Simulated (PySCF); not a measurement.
# CH₈B₃N₃: runs on many settings

Which settings matter for CH₈B₃N₃ (`CN1BNBNB1`)?

Computed with PySCF 2.14.0, with density-fitted response routines of our own, on a single molecule in the gas phase. Atoms are numbered from 0 throughout.

## Step 1: The starting structure

15 atoms, charge 0, multiplicity 1; geometry from: GFN2-xTB.

Bonds of the start (Å): C0–N1 1.45, N1–B2 1.42, B2–N3 1.42, N3–B4 1.42, B4–N5 1.41, N5–B6 1.42, B6–N1 1.42, C0–H7 1.09, C0–H8 1.09, C0–H9 1.09, B2–H10 1.18, N3–H11 1.01, B4–H12 1.17, N5–H13 1.01, B6–H14 1.18.

## Step 2: Nuclear shieldings: PBE0/pcSseg-1

What the job is given:

```
{"job": {"kind": "nmr", "xc": "PBE0", "basis": "pcSseg-1"}, "charge": 0, "multiplicity": 1}
C      2.162547    -0.353548     0.053543
N      0.729273    -0.110980     0.034318
B     -0.159533    -1.219097    -0.020860
N     -1.551509    -0.963522    -0.069111
B     -2.101839     0.340755    -0.067422
N     -1.174669     1.407856    -0.009576
B      0.229191     1.217399     0.041425
H      2.525102    -0.595104    -0.949863
H      2.402155    -1.191723     0.709254
H      2.693676     0.530302     0.404679
H      0.249796    -2.321006    -0.022249
H     -2.178845    -1.752218    -0.104959
H     -3.261079     0.527026    -0.111838
H     -1.527043     2.352714    -0.003883
H      0.958363     2.139137     0.094630
```

Method: GIAO PBE0/pcSseg-1 NMR shielding, non-relativistic, gas phase.

Started as:

```bash
OMP_NUM_THREADS=1 python probes_run.py task.json out
```

One launch serves the whole session: the jobs run in the order shown.

The program printed:

```text
coarse grid: 12496 points
cycle   1  E = -281.4974309228  dE =  9.499e-01  |g| = 4.987e-01  |ddm| = 3.296e+00
cycle   2  E = -281.4686958674  dE =  2.874e-02  |g| = 6.384e-01  |ddm| = 8.386e-01
cycle   3  E = -281.5570720770  dE = -8.838e-02  |g| = 5.532e-02  |ddm| = 4.792e-01
cycle   4  E = -281.5576755578  dE = -6.035e-04  |g| = 1.979e-02  |ddm| = 4.611e-02
cycle   5  E = -281.5577646676  dE = -8.911e-05  |g| = 3.741e-03  |ddm| = 1.552e-02
cycle   6  E = -281.5577669561  dE = -2.289e-06  |g| = 1.939e-03  |ddm| = 3.188e-03
final grid: 120784 points
cycle   7  E = -281.5877804452  dE = -3.977e-05  |g| = 9.397e-03  |ddm| = 2.395e-02
cycle   8  E = -281.5877684628  dE =  1.198e-05  |g| = 1.224e-02  |ddm| = 1.426e-02
cycle   9  E = -281.5878001589  dE = -3.170e-05  |g| = 8.738e-04  |ddm| = 7.502e-03
cycle  10  E = -281.5878003280  dE = -1.690e-07  |g| = 2.586e-04  |ddm| = 7.422e-04
cycle  11  E = -281.5878003424  dE = -1.441e-08  |g| = 8.455e-05  |ddm| = 2.208e-04
cycle  12  E = -281.5878003438  dE = -1.404e-09  |g| = 2.672e-05  |ddm| = 6.126e-05
cycle  13  E = -281.5878003439  dE = -1.411e-10  |g| = 7.289e-06  |ddm| = 2.197e-05
converged SCF energy = -281.5878003439

GIAO shielding tensors (ppm)
atom      isotropic    diamagn.    paramagn.     s11        s22        s33       span
  0 C      144.790     242.131     -97.341    117.361    131.881    185.127     67.766
  1 N      120.018     328.034    -208.016    -39.713    148.831    250.936    290.648
  2 B       71.735     198.603    -126.868     44.661     61.327    109.216     64.555
  3 N      121.219     324.535    -203.316    -24.952    153.065    235.544    260.496
  4 B       74.672     197.287    -122.615     46.783     59.190    118.044     71.261
  5 N      121.631     324.591    -202.960    -23.134    153.358    234.669    257.803
  6 B       72.169     198.538    -126.369     45.442     63.943    107.123     61.680
  7 H       28.159      28.199      -0.040     23.969     25.879     34.630     10.661
  8 H       28.259      28.482      -0.224     23.956     27.007     33.814      9.858
  9 H       28.424      28.699      -0.275     24.256     27.677     33.340      9.084
 10 H       26.820      31.785      -4.965     24.008     27.779     28.674      4.666
 11 H       25.743      30.696      -4.953     21.462     25.659     30.108      8.646
 12 H       27.028      29.471      -2.443     24.341     27.515     29.227      4.886
 13 H       25.809      30.708      -4.899     21.523     25.686     30.218      8.695
 14 H       26.916      31.889      -4.973     24.211     27.937     28.602      4.391
```

Run time: 17 s. Hardware: 1 thread of Intel Xeon Platinum 8488C, shared host; peak memory 0.72 GiB.

The references, computed at this level on geometries of the same kind, shield at (ppm): 1H TMS 31.72, 13C TMS 186.9, 15N NH3 267.7, 11B BF3·OEt2 100.1. Their shielding less the atom's gives the shift. The references are single molecules in the gas phase, so shifts against H2O, NH3, PH3, H3PO4 or CFCl3 are not on the usual liquid scales and can be off by tens of ppm. Atoms listed in one row are averaged.

```
     atoms                                                 environment  σ (ppm)  δ (ppm)  δ scaled to CDCl3
        C0                                   methyl carbon bonded to N    144.8     42.1               39.2
  H11, H13  hydrogen on a nitrogen bonded to 2 B, in a 6-membered ring    25.78     5.94                  –
  H10, H14     hydrogen on a boron bonded to 2 N, in a 6-membered ring    26.87     4.85                  –
       H12     hydrogen on a boron bonded to 2 N, in a 6-membered ring    27.03     4.69                  –
H7, H8, H9                     hydrogen on a methyl carbon bonded to N    28.28     3.44               3.34
        N1             nitrogen bonded to C, 2 B, in a 6-membered ring    120.0    147.7                  –
    N3, N5             nitrogen bonded to 2 B, H, in a 6-membered ring    121.4    146.3                  –
    B2, B6                boron bonded to 2 N, H, in a 6-membered ring     72.0     28.1                  –
        B4                boron bonded to 2 N, H, in a 6-membered ring     74.7     25.4                  –
```

The scaled column applies a straight-line fit of computed shieldings to shifts measured in CDCl3 (root-mean-square error 0.16 ppm for H, 1.9 ppm for C).

Charges from the same density, by scheme (e):

| atoms | Mulliken | IAO | Hirshfeld | ESP fit |
| --- | --- | --- | --- | --- |
| C0 | -0.05 | -0.29 | -0.06 | -0.45 |
| N1 | -0.66 | -0.30 | -0.16 | -0.05 |
| B2, B6 | 0.34 | 0.17 | 0.15 | 0.31 |
| N3, N5 | -0.53 | -0.45 | -0.22 | -0.64 |
| B4 | 0.31 | 0.18 | 0.16 | 0.43 |

Mayer bond orders: C0–N1 0.94, N1–B2 1.12, B2–N3 1.18, N3–B4 1.17, B4–N5 1.17, N5–B6 1.17, B6–N1 1.14.

Ring of atoms N1, B2, N3, B4, N5, B6: NICS(0) -3.3, NICS(1) -3.9, NICS(1)zz -6.8 ppm (means of both faces). 

## Step 3: TDDFT and polarisability: PBE0/def2-SVPD

The job, as its differences from that of step 2:

```diff
@@ -1,2 +1,2 @@
-{"job": {"kind": "nmr", "xc": "PBE0", "basis": "pcSseg-1"}, "charge": 0, "multiplicity": 1}
+{"job": {"kind": "uv", "xc": "PBE0", "basis": "def2-SVPD", "nstates": 6, "ntriplets": 2}, "charge": 0, "multiplicity": 1}
 C      2.162547    -0.353548     0.053543
```

With the program's defaults for keys left out, this is: TDDFT PBE0/def2-SVPD, vertical, gas phase, core orbitals frozen in the response.

The program printed:

```text
coarse grid: 12496 points
cycle   1  E = -281.3444088417  dE =  8.920e-01  |g| = 4.920e-01  |ddm| = 9.475e+00
cycle   2  E = -281.3097455464  dE =  3.466e-02  |g| = 6.438e-01  |ddm| = 2.399e+00
cycle   3  E = -281.4036630751  dE = -9.392e-02  |g| = 5.134e-02  |ddm| = 1.236e+00
cycle   4  E = -281.4041833928  dE = -5.203e-04  |g| = 2.050e-02  |ddm| = 1.556e-01
cycle   5  E = -281.4042826524  dE = -9.926e-05  |g| = 3.815e-03  |ddm| = 6.864e-02
cycle   6  E = -281.4042850278  dE = -2.375e-06  |g| = 2.032e-03  |ddm| = 8.505e-03
final grid: 120784 points
cycle   7  E = -281.4340606305  dE = -3.746e-05  |g| = 9.010e-03  |ddm| = 3.083e-01
cycle   8  E = -281.4340475697  dE =  1.306e-05  |g| = 1.202e-02  |ddm| = 3.263e-02
cycle   9  E = -281.4340794114  dE = -3.184e-05  |g| = 8.086e-04  |ddm| = 1.646e-02
cycle  10  E = -281.4340795608  dE = -1.493e-07  |g| = 2.314e-04  |ddm| = 3.005e-03
cycle  11  E = -281.4340795728  dE = -1.203e-08  |g| = 7.769e-05  |ddm| = 7.813e-04
cycle  12  E = -281.4340795740  dE = -1.188e-09  |g| = 2.511e-05  |ddm| = 1.510e-04
cycle  13  E = -281.4340795741  dE = -1.320e-10  |g| = 4.872e-06  |ddm| = 5.341e-05
converged SCF energy = -281.4340795741

Static polarisability (au): isotropic 72.402, principal 51.030 77.570 88.606

Singlet excitations
state   eV       nm        f      main configurations
  1   6.4511    192.2   0.01569   H->L 0.53, H->L+1 0.24, H-1->L+1 0.13
  2   6.9726    177.8   0.12083   H->L+1 0.56, H->L 0.32
  3   7.0369    176.2   0.00849   H->L+2 0.93
  4   7.4534    166.3   0.01333   H-1->L+2 0.76, H->L+3 0.14
  5   7.4858    165.6   0.23346   H-1->L 0.36, H-1->L+1 0.33, H->L+1 0.13
  6   7.6108    162.9   0.00361   H->L+4 0.90

Triplet excitations (Tamm-Dancoff, eV): 5.8269 5.9229
```

It took 24 s on 1 thread of Intel Xeon Platinum 8488C, shared host; peak memory 0.83 GiB.

Frontier orbitals and where they lie:

```csv
orbital,eV,atoms
HOMO−3,-9.25,"B4 24 %, H12 21 %, N5 10 %"
HOMO−2,-9.14,"B6 18 %, B2 18 %, H14 15 %"
HOMO−1,-8.17,"N3 35 %, N5 34 %, B6 8 %"
HOMO,-7.58,"N1 43 %, C0 11 %, N5 9 %"
LUMO,0.24,"B2 33 %, N3 12 %, B4 12 %"
LUMO+1,0.31,"B6 29 %, B4 21 %, N5 13 %"
LUMO+2,0.51,"B4 31 %, B2 19 %, B6 18 %"
```

With each of the 6 states as a Gaussian band of 0.4 eV half-width at 1/e, the curve within the window shown has maxima at 167 nm (ε 11,000) L/(mol cm). Beyond the last state computed it falls off for lack of states. The curve at chosen wavelengths:

nm, ε (L/mol/cm) and a bar:
```
      157       3309 #########
      159       5303 ##############
      161       7495 ####################
      164      10230 ###########################
      166      11193 ##############################
      168      11371 ##############################
      170      10936 #############################
      172      10149 ###########################
      175       8758 #######################
      177       7818 #####################
      179       6872 ##################
      181       5911 ################
      183       4951 #############
      186       3604 #########
      188       2833 #######
      190       2192 ######
      192       1683 ####
      194       1289 ###
      197        862 ##
      199        656 ##
      201        494 #
      203        366 #
      205        266 #
      208        158 
      210        108 
      212         71
```

Further results of this job:

```csv
property,computed
dipole moment (D),0.08
polarisability (Å³),10.73
HOMO–LUMO gap (eV),7.82
−ε(HOMO) (eV),7.58
```

## Step 4: Excited states and response: CAM-B3LYP/def2-SVPD

The job, as its differences from that of step 3:

```diff
@@ -1,2 +1,2 @@
-{"job": {"kind": "uv", "xc": "PBE0", "basis": "def2-SVPD", "nstates": 6, "ntriplets": 2}, "charge": 0, "multiplicity": 1}
+{"job": {"kind": "uv", "xc": "CAM-B3LYP", "basis": "def2-SVPD", "nstates": 1, "ntriplets": 5, "tda": false, "grid": 3}, "charge": 0, "multiplicity": 1}
 C      2.162547    -0.353548     0.053543
```

Level: TDDFT CAM-B3LYP/def2-SVPD, vertical, gas phase, core orbitals frozen in the response.

The program printed:

```text
coarse grid: 12496 points
cycle   1  E = -281.5272824716  dE =  1.138e+00  |g| = 5.132e-01  |ddm| = 1.112e+01
cycle   2  E = -281.5304287603  dE = -3.146e-03  |g| = 5.426e-01  |ddm| = 2.072e+00
cycle   3  E = -281.5920591838  dE = -6.163e-02  |g| = 3.782e-02  |ddm| = 1.187e+00
cycle   4  E = -281.5924573683  dE = -3.982e-04  |g| = 1.262e-02  |ddm| = 1.448e-01
cycle   5  E = -281.5924925337  dE = -3.517e-05  |g| = 3.251e-03  |ddm| = 5.952e-02
cycle   6  E = -281.5924947267  dE = -2.193e-06  |g| = 1.336e-03  |ddm| = 1.136e-02
final grid: 176432 points
cycle   7  E = -281.6349995300  dE = -3.750e-05  |g| = 5.318e-03  |ddm| = 2.391e-01
cycle   8  E = -281.6349988169  dE =  7.131e-07  |g| = 5.829e-03  |ddm| = 2.502e-02
cycle   9  E = -281.6350057539  dE = -6.937e-06  |g| = 3.272e-04  |ddm| = 7.947e-03
cycle  10  E = -281.6350057738  dE = -1.991e-08  |g| = 1.914e-04  |ddm| = 2.145e-03
cycle  11  E = -281.6350057828  dE = -9.040e-09  |g| = 3.274e-05  |ddm| = 5.556e-04
cycle  12  E = -281.6350057831  dE = -2.308e-10  |g| = 1.263e-05  |ddm| = 9.094e-05
converged SCF energy = -281.6350057831

Static polarisability (au): isotropic 71.720, principal 51.118 76.923 87.119

Singlet excitations
state   eV       nm        f      main configurations
  1   6.5769    188.5   0.01350   H->L+1 0.47, H->L+2 0.28, H-1->L+2 0.13

Triplet excitations (Tamm-Dancoff, eV): 6.0938 6.1892 6.6200 6.6864 7.1315
```

Run time: 29 s. Hardware: 1 thread of Intel Xeon Platinum 8488C, shared host; peak memory 0.95 GiB.

In short: HOMO -8.90 eV, LUMO 1.01 eV; lowest singlet 6.58 eV.

## Step 5: Ultraviolet spectrum: B97-2/ANO-RCC-VDZP

The job, as its differences from that of step 4:

```diff
@@ -1,2 +1,2 @@
-{"job": {"kind": "uv", "xc": "CAM-B3LYP", "basis": "def2-SVPD", "nstates": 1, "ntriplets": 5, "tda": false, "grid": 3}, "charge": 0, "multiplicity": 1}
+{"job": {"kind": "uv", "xc": "B97-2", "basis": "ANO-RCC-VDZP", "nstates": 12, "ntriplets": 2, "tda": false, "scf": {"aux": "def2-universal-jkfit"}}, "charge": 0, "multiplicity": 1}
 C      2.162547    -0.353548     0.053543
```

With the program's defaults for keys left out, this is: TDDFT B97-2/ANO-RCC-VDZP, vertical, gas phase, core orbitals frozen in the response.

The program printed:

```text
final grid: 120784 points
cycle   1  E = -281.8736986788  dE =  9.133e-01  |g| = 5.413e-01  |ddm| = 5.289e+00
cycle   2  E = -281.8277196336  dE =  4.598e-02  |g| = 7.173e-01  |ddm| = 1.131e+00
cycle   3  E = -281.9421895714  dE = -1.145e-01  |g| = 5.624e-02  |ddm| = 6.748e-01
cycle   4  E = -281.9428305524  dE = -6.410e-04  |g| = 2.146e-02  |ddm| = 6.616e-02
cycle   5  E = -281.9429367582  dE = -1.062e-04  |g| = 4.909e-03  |ddm| = 2.039e-02
cycle   6  E = -281.9429406284  dE = -3.870e-06  |g| = 2.537e-03  |ddm| = 5.641e-03
cycle   7  E = -281.9429420507  dE = -1.422e-06  |g| = 4.089e-04  |ddm| = 2.518e-03
cycle   8  E = -281.9429420909  dE = -4.021e-08  |g| = 7.002e-05  |ddm| = 4.380e-04
cycle   9  E = -281.9429420922  dE = -1.217e-09  |g| = 9.044e-06  |ddm| = 6.739e-05
cycle  10  E = -281.9429420922  dE = -2.069e-11  |g| = 1.998e-06  |ddm| = 1.103e-05
converged SCF energy = -281.9429420922

Static polarisability (au): isotropic 65.610, principal 42.524 71.443 82.864

Singlet excitations
state   eV       nm        f      main configurations
  1   6.5950    188.0   0.01383   H->L+1 0.42, H->L 0.31, H-1->L 0.17
  2   6.9799    177.6   0.01478   H->L+2 0.90
  3   7.0696    175.4   0.12507   H->L 0.56, H->L+1 0.28
  4   7.2981    169.9   0.00046   H->L+3 0.96
  5   7.3794    168.0   0.00039   H-1->L+2 0.76, H->L+4 0.13
  6   7.6062    163.0   0.21847   H-1->L 0.49, H->L+1 0.21, H-1->L+1 0.11
  7   7.6688    161.7   0.03537   H->L+4 0.78, H-1->L+2 0.10
  8   7.8035    158.9   0.30151   H-1->L+1 0.72, H-1->L 0.16
  9   7.9608    155.7   0.02310   H-2->L 0.49, H-2->L+1 0.29, H-3->L 0.16
 10   8.0000    155.0   0.03477   H-1->L+4 0.91
 11   8.0457    154.1   0.00142   H-1->L+3 0.88
 12   8.1111    152.9   0.00414   H-2->L 0.43, H-2->L+1 0.41, H-3->L+1 0.10

Triplet excitations (Tamm-Dancoff, eV): 5.9724 6.1183
```

Wall time 21 s (1 thread of Intel Xeon Platinum 8488C, shared host); peak memory 0.61 GiB.

Key values: HOMO -7.20 eV, LUMO 0.52 eV; lowest singlet 6.59 eV.

(Continued in part 2 of 2.)
